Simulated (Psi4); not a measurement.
# CrF3 (SMILES [F][Cr]([F])[F]): UDSD-PBEP86/def2-SVP (density fitting for correlation)

What is the vertical ionisation energy of CrF3 at UDSD-PBEP86/def2-SVP (density fitting for correlation)? 

Program for the calculation: Psi4 1.11.

7 further runs of the same task are left out: 7 that didn't finish.

### 1 Starting point

The species is CrF3 (4 atoms), meant as a quartet with charge 0. As SMILES, `[F][Cr]([F])[F]`. The shape comes from GFN2-xTB, which is rough for such elements, and wasn't checked as a minimum.

Bond lengths: Cr1–F2 1.710 Å, Cr1–F3 1.710 Å, Cr1–F4 1.710 Å. Angles: F2–Cr1–F3 120.0°, F2–Cr1–F4 120.0°, F3–Cr1–F4 120.0°.

### 2 The energy at UDSD-PBEP86/def2-SVP (density fitting for correlation)

job.inp reads:

```
memory 1600 MB

molecule system {
  0 4
  Cr    -0.00018897    -0.00013228     0.00211649
  F      3.23097814    -0.04884942     0.02256333
  F     -1.57274346     2.82272171    -0.03136945
  F     -1.65804570    -2.77374001     0.00668963
  units au
  symmetry c1
}

set basis def2-SVP
set reference uks
set puream true
set e_convergence 1e-09
set d_convergence 1e-08
set scf_type pk
set dft_radial_points 99
set dft_spherical_points 590
set num_frozen_docc 8
set maxiter 200

result, w = energy('dsd-pbep86', return_wfn=True)
```

Started as:

```sh
$ psi4 -i job.inp -o job.out -n 1
```

job.out:

```text
[...]
  Running in c1 symmetry.
[...]
  Nuclear repulsion =  243.943519365514447
[...]
  Multiplicity = 4
[...]
  Nalpha       = 27
  Nbeta        = 24
[...]
    Number of basis functions: 73
[...]
   @UKS iter   1: -1342.19341624117578   -1.59457e+00   5.76458e-03 ADIIS/DIIS
[...]
   @UKS iter  19: -1342.26660918408311   -1.79625e-11   8.26858e-09 DIIS
[...]
   @S^2 Observed:                3.777690661E+00
[...]
    Orbital Energies [Eh]
    ---------------------
    Alpha Occupied:
       1A   -219.134791     2A    -26.110995     3A    -25.725762
       4A    -25.725724     5A    -25.725701     6A    -22.167648
       7A    -22.167643     8A    -22.163222     9A     -3.556691
      10A     -2.419955    11A     -2.377518    12A     -2.377509
      13A     -1.409006    14A     -1.395782    15A     -1.395746
      16A     -0.665617    17A     -0.665563    18A     -0.653930
      19A     -0.629453    20A     -0.629451    21A     -0.591981
      22A     -0.570167    23A     -0.570153    24A     -0.549799
      25A     -0.514905    26A     -0.514896    27A     -0.501606
    Alpha Virtual:
[...]
  @UKS Final Energy: -1342.26660918408311
   => Energetics <=
    Nuclear Repulsion Energy =            243.9435193655144474
    One-Electron Energy =               -2337.4022861777807520
    Two-Electron Energy =                 773.8822511957364441
    DFT Exchange-Correlation Energy =     -22.6900935675531699
    Empirical Dispersion Energy =           0.0000000000000000
    VV10 Nonlocal Energy =                  0.0000000000000000
    Total Energy =                      -1342.2666091840831086
[...]
 Multipole Moments:
 ------------------------------------------------------------------------------------
     Multipole            Electronic (a.u.)      Nuclear  (a.u.)        Total (a.u.)
 ------------------------------------------------------------------------------------
 L = 1.  Multiply by 2.5417464519 to convert [e a0] to [Debye]
 Dipole X            :         -0.0006485            0.0000798           -0.0005686
 Dipole Y            :         -0.0004625            0.0000559           -0.0004067
 Dipole Z            :          0.0056275           -0.0008939            0.0047336
 Magnitude           :                                                    0.0047849
[...]
```

It took 12 s on 1 thread of AMD EPYC 7R13 (Zen 3), shared host; peak memory 0.62 GiB.

### 3 The triplet cation at the same level

calc.py reads:

```python
import psi4

psi4.set_memory(1600000000)
psi4.set_num_threads(1)
psi4.core.set_output_file('run.log', False)

molecule = psi4.geometry("""
1 3
Cr
F 1 1.710089
F 1 1.710033 2 119.98699
F 1 1.709939 3 120.01002 2 -179.82665
symmetry c1
""")

psi4.set_options({
    'basis': 'def2-SVP',
    'reference': 'uks',
    'puream': True,
    'e_convergence': 1e-09,
    'd_convergence': 1e-08,
    'scf_type': 'pk',
    'dft_radial_points': 99,
    'dft_spherical_points': 590,
    'num_frozen_docc': 8,
    'maxiter': 200,
})

e_tot = psi4.energy("DSD-PBEP86", molecule=molecule)
print(f'total energy {e_tot:.8f} hartree = {e_tot * 27.211386:.5f} eV')
```

Started as:

```sh
$ python calc.py
```

run.log:

```text
[...]
  Running in c1 symmetry.
[...]
  Nuclear repulsion =  243.943513743531838
[...]
  Multiplicity = 3
[...]
  Nalpha       = 26
  Nbeta        = 24
[...]
    Number of basis functions: 73
[...]
   @UKS iter   1: -1341.62479552364948   -1.02595e+00   8.05747e-03 DIIS/ADIIS
[...]
   @UKS iter  24: -1341.78387652401443   -7.04858e-12   4.42341e-09 DIIS
[...]
   @S^2 Observed:                2.277116926E+00
[...]
    Orbital Energies [Eh]
    ---------------------
    Alpha Occupied:
       1A   -219.571297     2A    -26.538224     3A    -26.046626
       4A    -26.046612     5A    -26.046586     6A    -22.595601
       7A    -22.595600     8A    -22.593090     9A     -3.937707
      10A     -2.776778    11A     -2.762217    12A     -2.762207
      13A     -1.700141    14A     -1.688060    15A     -1.688053
      16A     -1.032028    17A     -1.032004    18A     -0.938682
      19A     -0.938659    20A     -0.890063    21A     -0.863614
      22A     -0.847145    23A     -0.847124    24A     -0.846343
      25A     -0.837448    26A     -0.837396
    Alpha Virtual:
[...]
  @UKS Final Energy: -1341.78387652401443
   => Energetics <=
    Nuclear Repulsion Energy =            243.9435137435318381
    One-Electron Energy =               -2319.6940497679370310
    Two-Electron Energy =                 756.4939310726197164
    DFT Exchange-Correlation Energy =     -22.5272715722288481
    Empirical Dispersion Energy =           0.0000000000000000
    VV10 Nonlocal Energy =                  0.0000000000000000
    Total Energy =                      -1341.7838765240144312
[...]
 Multipole Moments:
 ------------------------------------------------------------------------------------
     Multipole            Electronic (a.u.)      Nuclear  (a.u.)        Total (a.u.)
 ------------------------------------------------------------------------------------
 L = 1.  Multiply by 2.5417464519 to convert [e a0] to [Debye]
 Dipole X            :         -0.0054670            0.0008939           -0.0045731
 Dipole Y            :         -0.0000546            0.0000646            0.0000099
 Dipole Z            :         -0.0000382            0.0000734            0.0000352
 Magnitude           :                                                    0.0045732
[...]
```

The script printed:

```text
total energy -1342.27294996 hartree = -36525.10736 eV
```

Run time: 15 s. Hardware: 1 thread of AMD EPYC 7R13 (Zen 3), shared host; peak memory 0.62 GiB.

### 4 What came out

At UDSD-PBEP86/def2-SVP (density fitting for correlation), 8 core orbitals frozen:

```
                                                                quantity           value
                                              quartet CrF3: total energy  -1342.70825 Eh
  quartet CrF3: HOMO energy (SCF part's orbitals) (highest over α and β)       -13.65 eV
   quartet CrF3: LUMO energy (SCF part's orbitals) (lowest over α and β)        -1.17 eV
                                                      quartet CrF3: ⟨S²⟩           3.778
                                            triplet cation: total energy  -1342.27295 Eh
triplet cation: HOMO energy (SCF part's orbitals) (highest over α and β)       -22.79 eV
 triplet cation: LUMO energy (SCF part's orbitals) (lowest over α and β)       -12.09 eV
                                                    triplet cation: ⟨S²⟩           2.277
                      vertical ionisation energy (to the triplet cation)       11.845 eV
```

**Reading.** Removing an electron at fixed nuclei costs 11.85 eV (273 kcal/mol). ⟨S²⟩ (triplet cation) is 2.28 where a pure triplet has 2.00: the reference is spin-contaminated.
